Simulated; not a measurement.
# LiTiO2: the cost of one run

Program: an electronic-structure code. Level of theory: DFT PBE, scalar-relativistic, plane waves, PAW. These are calculated values, not measurements.

### 1 The structure to begin with

The structure is hexagonal, space group P6/mmm (No. 191). Conventional cell: a = 3.189 Å, b = 3.189 Å, c = 4.989 Å, α = 90.00°, β = 90.00°, γ = 120.00°. Li (site symmetry 6/mmm) is surrounded by 2 Ti at 2.49 Å. Ti (site symmetry 6/mmm) has 6 O at 1.84 Å as nearest neighbours. Around O (site symmetry -6m2) lie 3 O at 1.84 Å and 3 Ti at 1.84 Å.

Coordinates:

```
Li Ti O
1.0
     3.18946    0.00000    0.00000
    -1.59473    2.76215    0.00000
     0.00000    0.00000    4.98920
Li Ti O
1 1 2
Cartesian
  0.0000 0.0000 2.4946
  0.0000 0.0000 0.0000
  0.0000 1.8414 0.0000
  1.5947 0.9207 0.0000
```

The cell is invented: random cell by space group and Wyckoff sites (P6/mmm, No. 191). Lengths come from tabulated atomic sizes and are only a guess.

### 2 A first look at the guess

input.yaml

```yaml
crystal:
  lattice:
    - [3.18946062, 0.0, 0.0]
    - [-1.59473031, 2.76215392, 0.0]
    - [0.0, 0.0, 4.9892037]
  atoms:
    - { symbol: Li, position: [0.0, 0.0, 0.5] }
    - { symbol: Ti, position: [0.0, 0.0, 0.0], spin: 1.0 }
    - { symbol: O, position: [0.33333333, 0.66666667, 0.0] }
    - { symbol: O, position: [0.66666667, 0.33333333, 0.0] }
basis:
  ecutwfc: 420
kpoints:
  mp_grid: { grid: [6, 6, 4] }
hamiltonian:
  xc: pbe
scf:
  occupations: { method: gaussian, width: 0.1 }
  lower_state_search: "off"
output:
  forces: true
  stress: true
  eigenvalues: true
  populations: true
magnetization:
  spin_polarized: true
```

On the command line:

```
$ dft run input.yaml --threads 1 --pin off --max-ram 2560MiB --backend cpu --events-out ev --progress --plain --runs-dir out
```

**Question.** How long does this run take on 1 thread of Intel Xeon Platinum 8259CL at 2.50GHz (Skylake/Cascade Lake), shared host, and how much memory does it need?

About 5 s, with a peak of 0.37 GiB.
